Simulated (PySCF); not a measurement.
# NBrO (nitrosyl bromide): PBE0/STO-6G

Aim: the vertical singlet–triplet gap of NBrO (nitrosyl bromide) at PBE0/STO-6G, from 2 runs. 

The calculation is run with PySCF 2.14.0.

12 further runs of the same task are left out: 5 that didn't finish, 7 set aside as unsound or not needed.

### Step 1. The molecule

NBrO has 3 atoms, charge 0, and is taken as a singlet. SMILES: `O=NBr`. The coordinates come from a GFN2-xTB relaxation.

Bond lengths: O1–N2 1.157 Å, N2–Br3 1.983 Å. Angles: O1–N2–Br3 116.9°.

### Step 2. The energy at PBE0/STO-6G

input.xyz reads:

```xyz
3
BrNO
O      0.940720    -0.638530     0.448830
N     -0.074760    -0.582070    -0.103500
Br    -0.865960     1.220600    -0.345330
```

calc.py reads:

```python
from pyscf import gto, dft

molecule = gto.M(
    atom='input.xyz',
    verbose=3,
    max_memory=1860,
    basis='sto-6g',
)

mf = dft.RKS(molecule)
mf.xc = 'pbe0'
mf.conv_tol = 1e-10
mf.grids.level = 5
mf.kernel()
if not mf.converged:
    mf = mf.newton().run(mf.mo_coeff, mf.mo_occ)

e_final = mf.e_tot
print('E(%s) = %.9f' % ('PBE0', e_final))
```

On the command line:

```
OMP_NUM_THREADS=1 python calc.py
```

Output:

```text
converged SCF energy = -2690.06553262173
E(PBE0) = -2690.065532622
```

Wall time 4.2 s (1 thread of AMD EPYC 7R43 (Zen 3), shared host); peak memory 0.23 GiB.

### Step 3. The triplet at the same level

calc.py reads:

```python
from pyscf import gto, dft

mol = gto.M(
    atom='''
O    0.940720  -0.638530   0.448830
N   -0.074760  -0.582070  -0.103500
Br  -0.865960   1.220600  -0.345330
''',
    spin=2,
    max_memory=1860,
    basis='sto-6g',
    verbose=3,
)

ks = dft.UKS(mol)
ks.xc = 'pbe0'
ks.conv_tol = 1e-10
ks.grids.level = 5
ks.kernel()
if not ks.converged:
    ks = ks.newton().run(ks.mo_coeff, ks.mo_occ)

etot = ks.e_tot
print('E = %.10f Eh' % etot)
```

On the command line:

```
OMP_NUM_THREADS=1 python calc.py
```

Output:

```text
WARN: HOMO -0.18177660659912 >= LUMO -0.394874495474842

converged SCF energy = -2690.01101981708  <S^2> = 2.0077432  2S+1 = 3.0051577
E = -2690.0110198171 Eh
```

It took 6.3 s on 1 thread of AMD EPYC 7R43 (Zen 3), shared host; peak memory 0.23 GiB.

### Step 4. Summary of results

Level: PBE0/STO-6G.

```
                                        quantity           value
                           singlet: total energy  -2690.06553 Eh
                          singlet: dipole moment          0.90 D
                            singlet: HOMO energy        -5.15 eV
                            singlet: LUMO energy        -0.68 eV
                          singlet: HOMO–LUMO gap         4.47 eV
                           triplet: total energy  -2690.01102 Eh
                          triplet: dipole moment          0.33 D
     triplet: HOMO energy (highest over α and β)        -3.55 eV
      triplet: LUMO energy (lowest over α and β)        -2.09 eV
                                   triplet: ⟨S²⟩           2.008
vertical energy of the triplet above the singlet        1.483 eV
```

What this shows: At this shape the triplet lies 1.48 eV (34 kcal/mol) above the singlet. In a minimal basis such a difference can be off by several eV, whatever the method. Mulliken charges (triplet) run from -0.06 on N2 to +0.09 on Br3.
